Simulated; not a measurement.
# In3Cl: which structure is lowest

2 trial structures of In3Cl are relaxed, then compared.

Method: DFT PBE, scalar-relativistic, plane waves, PAW.

### 1 The starting structure

Symmetry: Fm-3m, No. 225, cubic system. The conventional cell has a = 7.890 Å, b = 7.890 Å, c = 7.890 Å, α = 90.00°, β = 90.00°, γ = 90.00°. Around In (site symmetry m-3m) lie 8 In at 3.42 Å. Around In (site symmetry -43m) lie 4 In at 3.42 Å and 4 Cl at 3.42 Å. Cl (site symmetry m-3m) has 8 In at 3.42 Å as nearest neighbours.

As a file:

```cif
data_structure
_symmetry_space_group_name_H-M 'Fm-3m'
_symmetry_Int_Tables_number 225
_cell_length_a 7.8896
_cell_length_b 7.8896
_cell_length_c 7.8896
_cell_angle_alpha 90.000
_cell_angle_beta 90.000
_cell_angle_gamma 90.000
_cell_volume 491.10
loop_
_atom_site_label
_atom_site_type_symbol
_atom_site_symmetry_multiplicity
_atom_site_Wyckoff_symbol
_atom_site_fract_x
_atom_site_fract_y
_atom_site_fract_z
_atom_site_occupancy
In1 In 4 b 0.50000 0.00000 0.00000 1
In2 In 8 c 0.25000 0.75000 0.75000 1
Cl1 Cl 4 a 0.00000 0.00000 0.00000 1
```

This is candidate A: anti-BiF3 (D0_3) type (Fm-3m, No. 225).

### 2 A first look at the start (candidate A)

Contents of input.yaml:

```yaml
crystal:
  lattice:
    - [0.0, 3.9448242495, 3.9448242495]
    - [3.9448242495, 0.0, 3.9448242495]
    - [3.9448242495, 3.9448242495, 0.0]
  atoms:
    - { symbol: In, position: [0.5, 0.5, 0.5] }
    - { symbol: In, position: [0.25, 0.25, 0.25] }
    - { symbol: In, position: [0.75, 0.75, 0.75] }
    - { symbol: Cl, position: [0.0, 0.0, 0.0] }
basis:
  ecutwfc: 420
kpoints:
  mp_grid: { grid: [4, 4, 4] }
hamiltonian:
  xc: pbe
scf:
  occupations: { method: gaussian, width: 0.1 }
  lower_state_search: "off"
output:
  forces: true
  stress: true
  eigenvalues: true
```

Command:

```
> dft run input.yaml --threads 1 --pin off --max-ram 2560MiB --backend cpu --events-out ev --progress --plain --runs-dir out
```

The log of the run, shortened:

```text
Warning: RAYON_NUM_THREADS=1 ignored (pool sized by the plan → 1); use --threads N
[...]
Pseudopotentials: kind: paw
Pseudopotential: In, paw, valence charge 13, recommended cutoff 420 eV (normal), In.paw
Pseudopotential: Cl, paw, valence charge 7, recommended cutoff 420 eV (normal), Cl.paw
Functional definition: PBE
[...]
Crystal: 4 atoms, lattice volume = 122.776 Å³
Basis set: ecut = 420 eV, 2421 PW (Γ), exchange–correlation on 80×80×80 points (8 copies of the dense FFT grid, shifted against one another)
Bands: 28, of which v1, the nominal top of the filled ones, is band 23 counted from 1 (22 counted from 0)
Symmetry: 48 space group operations
Space group: Fm-3m (ITA 225), of the structure as read, at distance tolerance 5.0e-5 Å
[...]
SCF converged after 6 iterations
Free energy (F): -17873.543096 eV
[...]
E sigma→0 (E₀):  -17873.515481 eV
Entropy (-TS):   -0.055229 eV (-13.807 meV/atom)
Fermi energy:    6.665981 eV
[...]
--- Forces (eV/Å), atoms counted from 1 ---
  atom   1  In     0.00000000    -0.00000000    -0.00000000
  atom   2  In    -0.00000000    -0.00000000     0.00000000
  atom   3  In     0.00000000    -0.00000000     0.00000000
  atom   4  Cl    -0.00000000    -0.00000000    -0.00000000
[...]
--- Stress (GPa, compression-positive) ---
       -1.892815      -0.000000      -0.000000
        0.000000      -1.892815      -0.000000
       -0.000000      -0.000000      -1.892815
  P = ⅓ Tr σ = -1.8928 GPa (-18.928 kbar)
--- Band table (eV; the first three rows and the last of 8) ---
[... band rows left out ...]
[...]
```

Wall time 1 s (1 thread of Intel Xeon 6975P-C (Granite Rapids), shared host); peak memory 0.38 GiB.

The probe gives pressure -1.9 GPa, largest force 0.00 eV/Å, gap on this mesh none (metal). By this gap the next run takes a mesh of 10×10×10.

### 3 The relaxation (candidate A)

input.yaml, as its differences from that of step 2:

```diff
@@ -13,3 +13,3 @@
 kpoints:
-  mp_grid: { grid: [4, 4, 4] }
+  mp_grid: { grid: [10, 10, 10] }
 hamiltonian:
@@ -18,3 +18,2 @@
   occupations: { method: gaussian, width: 0.1 }
-  lower_state_search: "off"
 output:
@@ -23 +22,10 @@
   eigenvalues: true
+  write_density: true
+  write_potential: true
+  elf: true
+  volumetric_format: npy
+relax:
+  adjacent_minimum: "off"
+  f_tol: 0.01
+  max_steps: 80
+  cell: { stress_tol: 0.05 }
```

Command:

```
> dft run input.yaml --threads 1 --pin off --max-ram 2560MiB --backend cpu --events-out ev --progress --plain --runs-dir out
```

The log of the run:

```text
Warning: RAYON_NUM_THREADS=1 ignored (pool sized by the plan → 1); use --threads N
Engine: dft, x86_64-unknown-linux-gnu
[... 4 set-up lines as earlier in the session ...]
  parameter kappa = 0.804
  parameter beta = 0.06672455060314922
  exchange = pbe_x(kappa = kappa, mu = beta*pi^2/3)
  correlation = pbe_c(beta = beta)
Crystal: 4 atoms, lattice volume = 122.776 Å³
Basis set: ecut = 420 eV, 2421 PW (Γ), exchange–correlation on 80×80×80 points (8 copies of the dense FFT grid, shifted against one another)
Bands: 28, of which v1, the nominal top of the filled ones, is band 23 counted from 1 (22 counted from 0)
[... 2 set-up lines as earlier in the session ...]
k-points: 47 of 1000
Non-local potential: In, projectors of the file, l = 0: 2, l = 1: 2, l = 2: 2, l = 3: 2
Non-local potential: Cl, projectors of the file, l = 0: 2, l = 1: 2, l = 2: 2
PAW form: soft (Blöchl's): semilocal exchange-correlation on the pseudo side does not see the compensation charge
PAW one-centre angular grid: In, 590 points (default); XC on 64 Gauss nodes
PAW one-centre angular grid: Cl, 110 points (default); XC on 64 Gauss nodes
Initial density: superposition of atomic densities (neutral atoms: chi_scale 0, normalization atom), corrected by the library's trained network
Initial wavefunctions: pseudopotential atomic-orbital guess
Functional: x = pbe(κ = 0.804, μ = 0.2195149727645171), c = pbe(β = 0.06672455060314922)
SCF iter   1: F=—  HF=-17873.685583 eV  |F-HF|=—  |Δ(HF+E_count)|=         —  Δρ=1.75e-3  dr2=7.90e-3  ethr=1.77e-3  ⟨swp⟩=6.3  Hψ=5710  notcnv=0
preconditioner: auto → Kerker (q_TF=auto, 2.316 Å⁻¹)  [metal: Δε(μ)=0.058 eV  Ē_g=13.511 eV  σ=0.100 eV  W_gap=0.32  n_scr=26 (ndim 8)  ℏωp=22.7 eV  f_vac=0.000  D(μ)=3.18/eV (n_scr^D=14)]
SCF iter   2: F=—  HF=-17873.681354 eV  |F-HF|=—  |Δ(HF+E_count)|=   4.23e-3  Δρ=1.02e-3  dr2=3.11e-3  ethr=1.72e-5  ⟨swp⟩=2.5  Hψ=2677  notcnv=0
SCF iter   3: F=—  HF=-17873.680503 eV  |F-HF|=—  |Δ(HF+E_count)|=   8.51e-4  Δρ=6.62e-4  dr2=4.32e-4  ethr=6.75e-6  ⟨swp⟩=2.0  Hψ=2346  notcnv=0
SCF iter   4: F=—  HF=-17873.680322 eV  |F-HF|=—  |Δ(HF+E_count)|=   1.81e-4  Δρ=2.54e-4  dr2=8.12e-5  ethr=9.40e-7  ⟨swp⟩=2.7  Hψ=2310  notcnv=0
SCF iter   5: F=—  HF=-17873.680287 eV  |F-HF|=—  |Δ(HF+E_count)|=   3.46e-5  Δρ=6.80e-5  dr2=3.44e-6  ethr=1.76e-7  ⟨swp⟩=2.0  Hψ=2347  notcnv=0
SCF iter   6: F=-17873.680287 eV  HF=-17873.680287 eV  |F-HF|=5.59e-8  |Δ(HF+E_count)|=   6.22e-8  Δρ=8.98e-6  dr2=9.97e-8  ethr=2.17e-10  ⟨swp⟩=8.7  Hψ=10650  notcnv=0
SCF 1 converged in 6 iterations: F = -17873.680287 eV  dr2 = 9.97e-8
relax step   1: F+E_penalty+E_count = -17873.68028697 eV  Δ(F+E_penalty+E_count) = +0.000e0 eV  max|allowed force component| = 9.252e-18 eV/Å  Δτ_max = 0.0000 Å  P = -2.327 GPa  Ω = 122.776 Å³  (6 SCF iters, dr2 threshold 1.00e-7 eV, accepted)
Crystal: 4 atoms, lattice volume = 115.444 Å³
Basis set: ecut = 420 eV, 2229 PW (Γ), exchange–correlation on 80×80×80 points (8 copies of the dense FFT grid, shifted against one another)
Initial density: handed on by an earlier stage of this run
Initial wavefunctions: those handed on with the density
iter 1 solved again at ethr=5.34e-5 eV; its pass at ethr=3.10e-3 eV (dr2=2.46e-2 eV) is discarded
SCF iter   1: F=—  HF=-17873.772523 eV  |F-HF|=—  |Δ(HF+E_count)|=         —  Δρ=2.61e-3  dr2=2.46e-2  ethr=5.34e-5  ⟨swp⟩=1.0  Hψ=7099  notcnv=0
preconditioner: auto → Kerker (q_TF=auto, 2.340 Å⁻¹)  [metal: Δε(μ)=0.016 eV  Ē_g=13.688 eV  σ=0.100 eV  W_gap=0.09  n_scr=26 (ndim 8)  ℏωp=23.4 eV  f_vac=0.000  D(μ)=3.05/eV (n_scr^D=14)]
SCF iter   2: F=—  HF=-17873.767756 eV  |F-HF|=—  |Δ(HF+E_count)|=   4.77e-3  Δρ=1.25e-3  dr2=6.71e-3  ethr=5.34e-5  ⟨swp⟩=1.8  Hψ=1376  notcnv=0
SCF iter   3: F=—  HF=-17873.766006 eV  |F-HF|=—  |Δ(HF+E_count)|=   1.75e-3  Δρ=5.51e-4  dr2=9.80e-4  ethr=1.46e-5  ⟨swp⟩=2.0  Hψ=1496  notcnv=0
SCF iter   4: F=—  HF=-17873.765742 eV  |F-HF|=—  |Δ(HF+E_count)|=   2.65e-4  Δρ=1.36e-4  dr2=1.99e-5  ethr=2.13e-6  ⟨swp⟩=2.0  Hψ=1597  notcnv=0
SCF iter   5: F=—  HF=-17873.765751 eV  |F-HF|=—  |Δ(HF+E_count)|=   9.51e-6  Δρ=2.93e-5  dr2=8.30e-7  ethr=4.32e-8  ⟨swp⟩=2.0  Hψ=2415  notcnv=0
SCF iter   6: F=-17873.765752 eV  HF=-17873.765752 eV  |F-HF|=8.91e-8  |Δ(HF+E_count)|=   2.84e-7  Δρ=8.73e-6  dr2=7.39e-8  ethr=8.70e-10  ⟨swp⟩=10.7  Hψ=9981  notcnv=0
SCF 2 converged in 6 iterations: F = -17873.765752 eV  dr2 = 7.39e-8
relax step   2: F+E_penalty+E_count = -17873.76575164 eV  Δ(F+E_penalty+E_count) = -8.546e-2 eV  max|allowed force component| = 1.110e-16 eV/Å  Δτ_max = 0.0000 Å  P = -1.274 GPa  Ω = 115.444 Å³  energy of the carried Pulay correction = +1.341e-3 eV  (6 SCF iters, dr2 threshold 4.00e-7 eV, accepted)
Crystal: 4 atoms, lattice volume = 107.675 Å³
Basis set: ecut = 420 eV, 2085 PW (Γ), exchange–correlation on 80×80×80 points (8 copies of the dense FFT grid, shifted against one another)
iter 1 solved again at ethr=6.31e-5 eV; its pass at ethr=3.10e-3 eV (dr2=2.90e-2 eV) is discarded
SCF iter   1: F=—  HF=-17873.798457 eV  |F-HF|=—  |Δ(HF+E_count)|=         —  Δρ=2.96e-3  dr2=2.90e-2  ethr=6.31e-5  ⟨swp⟩=1.0  Hψ=7125  notcnv=0
preconditioner: auto → Kerker (q_TF=auto, 2.368 Å⁻¹)  [metal: Δε(μ)=0.041 eV  Ē_g=13.886 eV  σ=0.100 eV  W_gap=0.22  n_scr=26 (ndim 8)  ℏωp=24.3 eV  f_vac=0.000  D(μ)=2.66/eV (n_scr^D=14)]
SCF iter   2: F=—  HF=-17873.792840 eV  |F-HF|=—  |Δ(HF+E_count)|=   5.62e-3  Δρ=1.49e-3  dr2=8.38e-3  ethr=6.31e-5  ⟨swp⟩=1.7  Hψ=1369  notcnv=0
SCF iter   3: F=—  HF=-17873.790614 eV  |F-HF|=—  |Δ(HF+E_count)|=   2.23e-3  Δρ=6.20e-4  dr2=1.09e-3  ethr=1.82e-5  ⟨swp⟩=2.0  Hψ=1511  notcnv=0
SCF iter   4: F=—  HF=-17873.790324 eV  |F-HF|=—  |Δ(HF+E_count)|=   2.89e-4  Δρ=1.44e-4  dr2=1.91e-5  ethr=2.36e-6  ⟨swp⟩=2.0  Hψ=1596  notcnv=0
SCF iter   5: F=—  HF=-17873.790335 eV  |F-HF|=—  |Δ(HF+E_count)|=   1.07e-5  Δρ=3.15e-5  dr2=9.49e-7  ethr=4.16e-8  ⟨swp⟩=2.0  Hψ=2402  notcnv=0
SCF iter   6: F=-17873.790335 eV  HF=-17873.790335 eV  |F-HF|=7.39e-8  |Δ(HF+E_count)|=   2.27e-7  Δρ=9.02e-6  dr2=7.46e-8  ethr=8.70e-10  ⟨swp⟩=10.8  Hψ=10038  notcnv=0
SCF 3 converged in 6 iterations: F = -17873.790335 eV  dr2 = 7.46e-8
  Residual-converged pass: ⟨swp⟩=1.0  Hψ=1504  notcnv=0  max |occ|·‖R‖ = 7.1e-9 eV (tolerance 1.0e-8 eV)  dr2=7.46e-8  dr2_onsite=6.14e-9  max |Δocc| = 1.4e-10
relax step   3: F+E_penalty+E_count = -17873.79033540 eV  Δ(F+E_penalty+E_count) = -2.458e-2 eV  max|allowed force component| = 1.457e-16 eV/Å  Δτ_max = 0.0000 Å  P = +0.451 GPa  Ω = 107.675 Å³  energy of the carried Pulay correction = +2.927e-3 eV  (6 SCF iters, dr2 threshold 4.00e-7 eV, accepted)
Crystal: 4 atoms, lattice volume = 109.371 Å³
Basis set: ecut = 420 eV, 2109 PW (Γ), exchange–correlation on 80×80×80 points (8 copies of the dense FFT grid, shifted against one another)
iter 1 solved again at ethr=3.41e-6 eV; its pass at ethr=3.10e-3 eV (dr2=1.57e-3 eV) is discarded
SCF iter   1: F=—  HF=-17873.792789 eV  |F-HF|=—  |Δ(HF+E_count)|=         —  Δρ=6.60e-4  dr2=1.48e-3  ethr=3.41e-6  ⟨swp⟩=1.6  Hψ=6959  notcnv=0
preconditioner: auto → Kerker (q_TF=auto, 2.362 Å⁻¹)  [metal: Δε(μ)=0.019 eV  Ē_g=13.846 eV  σ=0.100 eV  W_gap=0.11  n_scr=26 (ndim 8)  ℏωp=24.1 eV  f_vac=0.000  D(μ)=2.63/eV (n_scr^D=14)]
SCF iter   2: F=—  HF=-17873.792501 eV  |F-HF|=—  |Δ(HF+E_count)|=   2.88e-4  Δρ=3.45e-4  dr2=4.56e-4  ethr=3.22e-6  ⟨swp⟩=1.5  Hψ=1358  notcnv=0
SCF iter   3: F=—  HF=-17873.792377 eV  |F-HF|=—  |Δ(HF+E_count)|=   1.24e-4  Δρ=1.39e-4  dr2=5.47e-5  ethr=9.91e-7  ⟨swp⟩=2.0  Hψ=1514  notcnv=0
SCF iter   4: F=—  HF=-17873.792364 eV  |F-HF|=—  |Δ(HF+E_count)|=   1.32e-5  Δρ=3.43e-5  dr2=1.07e-6  ethr=1.19e-7  ⟨swp⟩=2.0  Hψ=1597  notcnv=0
SCF iter   5: F=-17873.792364 eV  HF=-17873.792364 eV  |F-HF|=1.48e-8  |Δ(HF+E_count)|=   4.90e-7  Δρ=9.34e-6  dr2=9.24e-8  ethr=8.70e-10  ⟨swp⟩=10.1  Hψ=10287  notcnv=0
SCF 4 converged in 5 iterations: F = -17873.792364 eV  dr2 = 9.24e-8
  Residual-converged pass: ⟨swp⟩=1.0  Hψ=1505  notcnv=0  max |occ|·‖R‖ = 7.0e-9 eV (tolerance 1.0e-8 eV)  dr2=9.24e-8  dr2_onsite=2.96e-8  max |Δocc| = 1.7e-10
relax step   4: F+E_penalty+E_count = -17873.79236410 eV  Δ(F+E_penalty+E_count) = -2.029e-3 eV  max|allowed force component| = 1.561e-16 eV/Å  Δτ_max = 0.0000 Å  P = +0.007 GPa  Ω = 109.371 Å³  energy of the carried Pulay correction = +2.565e-3 eV  (5 SCF iters, dr2 threshold 4.00e-7 eV, accepted)
Basis set: ecut = 420 eV, 2109 PW (Γ), exchange–correlation on 72×72×72 points (8 copies of the dense FFT grid, shifted against one another)
Initial wavefunctions: pseudopotential atomic-orbital guess (no wavefunctions were taken with the density)
iter 1 solved again at ethr=3.69e-7 eV; its pass at ethr=3.10e-3 eV (dr2=1.70e-4 eV) is discarded
SCF iter   1: F=—  HF=-17873.790031 eV  |F-HF|=—  |Δ(HF+E_count)|=         —  Δρ=1.75e-4  dr2=5.80e-6  ethr=3.69e-7  ⟨swp⟩=2.4  Hψ=8510  notcnv=0
preconditioner: auto → Kerker (q_TF=auto, 2.362 Å⁻¹)  [metal: Δε(μ)=0.018 eV  Ē_g=13.844 eV  σ=0.100 eV  W_gap=0.10  n_scr=26 (ndim 8)  ℏωp=24.1 eV  f_vac=0.000  D(μ)=2.64/eV (n_scr^D=14)]
SCF iter   2: F=—  HF=-17873.790035 eV  |F-HF|=—  |Δ(HF+E_count)|=   3.83e-6  Δρ=8.76e-5  dr2=1.48e-6  ethr=1.26e-8  ⟨swp⟩=2.0  Hψ=2053  notcnv=0
SCF iter   3: F=—  HF=-17873.790036 eV  |F-HF|=—  |Δ(HF+E_count)|=   1.58e-6  Δρ=1.67e-5  dr2=1.42e-7  ethr=3.21e-9  ⟨swp⟩=2.0  Hψ=2322  notcnv=0
SCF iter   4: F=—  HF=-17873.790036 eV  |F-HF|=—  |Δ(HF+E_count)|=   9.90e-9  Δρ=1.77e-6  dr2=4.40e-9  ethr=3.08e-10  ⟨swp⟩=2.1  Hψ=2352  notcnv=0
SCF iter   5: F=—  HF=-17873.790036 eV  |F-HF|=—  |Δ(HF+E_count)|=  2.47e-10  Δρ=5.39e-7  dr2=5.37e-10  ethr=9.56e-12  ⟨swp⟩=2.3  Hψ=1972  notcnv=0
SCF iter   6: F=-17873.790036 eV  HF=-17873.790036 eV  |F-HF|=1.09e-11  |Δ(HF+E_count)|=  4.37e-11  Δρ=1.19e-7  dr2=2.80e-11  ethr=1.00e-12  ⟨swp⟩=4.4  Hψ=6754  notcnv=0
SCF 5 converged in 6 iterations: F = -17873.790036 eV  dr2 = 2.80e-11
relax step   5: F+E_penalty+E_count = -17873.79003646 eV  Δ(F+E_penalty+E_count) = +2.328e-3 eV  max|allowed force component| = 1.342e-16 eV/Å  Δτ_max = 0.0000 Å  P = -0.002 GPa  Ω = 109.371 Å³  stress off target by 2.44e-3 GPa  SCF on the basis re-selected at this cell (its energy is not comparable with the rows above)  (6 SCF iters)
basis re-selected at this cell: Δ(F+E_penalty+E_count) = +2.328e-3 eV, ΔP = -0.010 GPa vs the last step (what re-selecting the basis moved, of the pressure what is left beyond the Pulay correction that the steps carried, after the strain that the cell walked since its last selection, with what the two solves' SCF thresholds leave and, on support functions, any second-order correction that the steps lacked; it is no measure of the basis error at this ecutwfc). The dense FFT grid was sized anew with the basis: this SCF ran on 36×36×36 points, the steps before it on 40×40×40, so part of this shift can come from that change (see relax.cell in the input reference). This SCF's stress stands 2.44e-3 GPa from its target on what of the cell is left free (relax.cell.stress_tol is 5.00e-2 GPa) and its largest allowed force component is 1.34e-16 eV/Å (relax.f_tol is 1.00e-2 eV/Å): within both
SCF converged after 6 iterations
Free energy (F): -17873.790036 eV
Harris-Foulkes:  -17873.790036 eV  (|F-HF|=1.09e-11)
Internal energy: -17873.776848 eV  (E = F + TS)
E sigma→0 (E₀):  -17873.783442 eV
Entropy (-TS):   -0.013188 eV (-3.297 meV/atom)
Fermi energy:    7.998746 eV
--- Per-component energies (eV) ---
  E_band       = -146.899356
  E_kinetic    = 881.108379
  E_local      = -3691.635511  (includes V_loc(G=0)·N_el)
  E_nonlocal   = 1126.689544
  E_hartree    = 1423.491753
  E_xc         = -753.866081
  E_vxc        = -419.962783  (∫ρ·V_xc dr)
  E_paw        = -13113.434285  (= ΣΔE_a)
  E_vpaw       = -890.082746  (= ΣTr[D̂ρ^β])
  E_aug_tail   = 0.000168  (compensation charges beyond the density's cutoff)
  E_ewald      = -3746.130814
  E_smearing   = -0.013188  (= −TS)
  E_closure    = -0.000000  (closes the sum)
  Σ components = -17873.790036   (vs F -17873.790036, Δ=0.00e0)
--- Forces (eV/Å), atoms counted from 1 ---
  atom   1  In     0.00000000    -0.00000000     0.00000000
  atom   2  In    -0.00000000    -0.00000000    -0.00000000
  atom   3  In     0.00000000     0.00000000     0.00000000
  atom   4  Cl    -0.00000000     0.00000000    -0.00000000
  max |Σ_I F_I| component: 1.85e-17 eV/Å
--- Stress (GPa, compression-positive) ---
       -0.002439      -0.000000      -0.000000
       -0.000000      -0.002439      -0.000000
       -0.000000      -0.000000      -0.002439
  P = ⅓ Tr σ = -0.0024 GPa (-0.024 kbar)
--- Band table (eV; the first three rows and the last of 47) ---
  k-point 0: bands = ["-7.2095", "-6.6443", "-6.6443", "-6.5960", "-6.5960", "-6.5960", "-6.5527", "-6.5527", "-6.5527", "-6.4204", "-6.4204", "-6.3679", "-6.3679", "-6.3375", "-6.3375", "-6.3375", "0.5023", "4.3754", "4.3754", "4.3754", "5.8757", "7.7804", "8.4563", "8.4563", "8.4563", "9.1329", "9.1329", "9.1329"]
  k-point 1: bands = ["-7.2111", "-6.6386", "-6.6386", "-6.6045", "-6.6035", "-6.6035", "-6.5460", "-6.5460", "-6.5291", "-6.4253", "-6.4253", "-6.3696", "-6.3696", "-6.3443", "-6.3351", "-6.3351", "0.5298", "4.3508", "4.3575", "4.3575", "5.6607", "7.2133", "8.3533", "8.3533", "8.6649", "9.2466", "9.2466", "10.1357"]
  k-point 2: bands = ["-7.2157", "-6.6235", "-6.6235", "-6.6166", "-6.6166", "-6.5980", "-6.5333", "-6.5333", "-6.5027", "-6.4386", "-6.4386", "-6.3751", "-6.3751", "-6.3542", "-6.3290", "-6.3290", "0.6130", "4.1177", "4.3135", "4.3135", "5.3924", "6.5270", "8.1050", "8.1050", "9.4195", "9.5701", "9.5701", "11.6845"]
  k-point 46: bands = ["-7.2529", "-6.6464", "-6.6380", "-6.6197", "-6.5510", "-6.5476", "-6.5276", "-6.4818", "-6.4709", "-6.4510", "-6.4268", "-6.4179", "-6.3880", "-6.3627", "-6.3304", "-6.2924", "1.9626", "2.3555", "2.4542", "4.6996", "5.5213", "5.9531", "6.6517", "8.8975", "10.0088", "11.5951", "12.9984", "13.0864"]
--- Relaxed structure (4 steps of the walk, 4 accepted, 1 SCFs on fresh bases) ---
  F+E_penalty+E_count = -17873.79003646 eV   max|allowed force component| = 1.342e-16 eV/Å   (the final SCF, on the basis selected at the relaxed cell)
  cell:  # Å, volume = 109.3707 Å³
    - [1.5031345468611842e-33, 3.795686479501862, 3.795686479501862]
    - [3.795686479501862, 5.477526963792905e-34, 3.795686479501862]
    - [3.795686479501862, 3.795686479501862, 1.2738430082238982e-35]
  atoms:
    - { symbol: In, position: [0.49999999999999994, 0.49999999999999994, 0.49999999999999994] }
    - { symbol: In, position: [0.24999999999999997, 0.24999999999999997, 0.24999999999999997] }
    - { symbol: In, position: [0.7499999999999999, 0.7499999999999999, 0.7499999999999999] }
    - { symbol: Cl, position: [-1.2812515650136357e-34, 1.0002725564618982e-34, 7.707851761741667e-35] }
```

Run time: 23 s. Hardware: 1 thread of Intel Xeon 6975P-C (Granite Rapids), shared host; peak memory 0.5 GiB.

Relaxation path:

```
step  energy from step 1 (eV/cell)  largest force component (eV/Å)  pressure (GPa)  volume (Å³)
   1                        0.0000                          0.0000           -2.33       122.78
   2                       -0.0855                          0.0000           -1.27       115.44
   3                       -0.1100                          0.0000            0.45       107.67
   4                       -0.1121                          0.0000            0.01       109.37
   5                       -0.1097                          0.0000            0.00       109.37
```

Step 1 is the start. Step 5 repeats the geometry before it on a plane-wave basis chosen anew for that cell, so its energy need not be comparable with the rows above.

Lengths and angles in the start's conventional setting:

|  | before | after | change |
| --- | --- | --- | --- |
| a (Å) | 7.890 | 7.591 | -3.8 % |
| b (Å) | 7.890 | 7.591 | -3.8 % |
| c (Å) | 7.890 | 7.591 | -3.8 % |
| volume (Å³/atom) | 30.69 | 27.34 | -10.9 % |
| shortest distance (Å) | 3.416 | 3.287 | -3.8 % |
| space group (0.01 Å) | Fm-3m | Fm-3m | same |

The run keeps the 48 symmetry operations of the start, so it could not have lowered the symmetry.

Axes a, b and c in the maps are those of this run's conventional cell (a, b, c = 7.591, 7.591, 7.591 Å).

Density in a lattice plane of the grid's cell (edges 7.59 and 7.59 Å, at 0.000 of the third edge), which holds In and Cl.

Values in e/Å³, 12 rows by 12 columns:
```
 1.60  0.80  0.13  0.06  0.14  0.84  2.97  0.84  0.14  0.06  0.13  0.80
 0.21  0.13  0.06  0.06  0.08  0.14  0.19  0.14  0.08  0.06  0.06  0.13
 0.06  0.06  0.06  0.06  0.06  0.06  0.06  0.06  0.06  0.06  0.06  0.06
 0.19  0.14  0.08  0.06  0.06  0.13  0.21  0.13  0.06  0.06  0.08  0.14
 2.97  0.84  0.14  0.06  0.13  0.80  1.60  0.80  0.13  0.06  0.14  0.84
12.16  2.97  0.19  0.06  0.21  1.60 -0.26  1.60  0.21  0.06  0.19  2.97
 2.97  0.84  0.14  0.06  0.13  0.80  1.60  0.80  0.13  0.06  0.14  0.84
 0.19  0.14  0.08  0.06  0.06  0.13  0.21  0.13  0.06  0.06  0.08  0.14
 0.06  0.06  0.06  0.06  0.06  0.06  0.06  0.06  0.06  0.06  0.06  0.06
 0.21  0.13  0.06  0.06  0.08  0.14  0.19  0.14  0.08  0.06  0.06  0.13
 1.60  0.80  0.13  0.06  0.14  0.84  2.97  0.84  0.14  0.06  0.13  0.80
-0.26  1.60  0.21  0.06  0.19  2.97 12.16  2.97  0.19  0.06  0.21  1.60
```
Columns run along the first of these edges and rows up along the second, over one cell in 12 and 12 even steps from the bottom left corner. Atoms in the plane (fractional): In at (0.00, 0.50), In at (0.50, 1.00), Cl at (0.00, 0.00), Cl at (0.50, 0.50).

ELF in the same plane.

Ten even steps from '0' (0.00) to '9' (0.87):
```
799951022320002322015999
999720123333233332102799
875210123332223332101257
221001112222222221110012
000111111100000111111100
222221110012221001112222
223332101257875210123332
233332102799999720123333
002322015999799951022320
001322016996269961022310
002322015999799951022320
233332102799999720123333
223332101257875210123332
222221110012221001112222
000111111100000111111100
221001112222222221110012
875210123332223332101257
999720123333233332102799
799951022320002322015999
269961022310001322016996
```
Columns run along the first of these edges and rows up along the second, over one cell in 24 and 20 even steps from the bottom left corner. Atoms in the plane (fractional): In at (0.00, 0.50), In at (0.50, 1.00), Cl at (0.00, 0.00), Cl at (0.50, 0.50).

Both are smooth fields of the valence electrons: close to the nuclei they are not physical.

The highest ELF values outside the cores: 0.87 in the shell around Cl, 0.7 Å from Cl.

(Continued in part 2 of 2.)
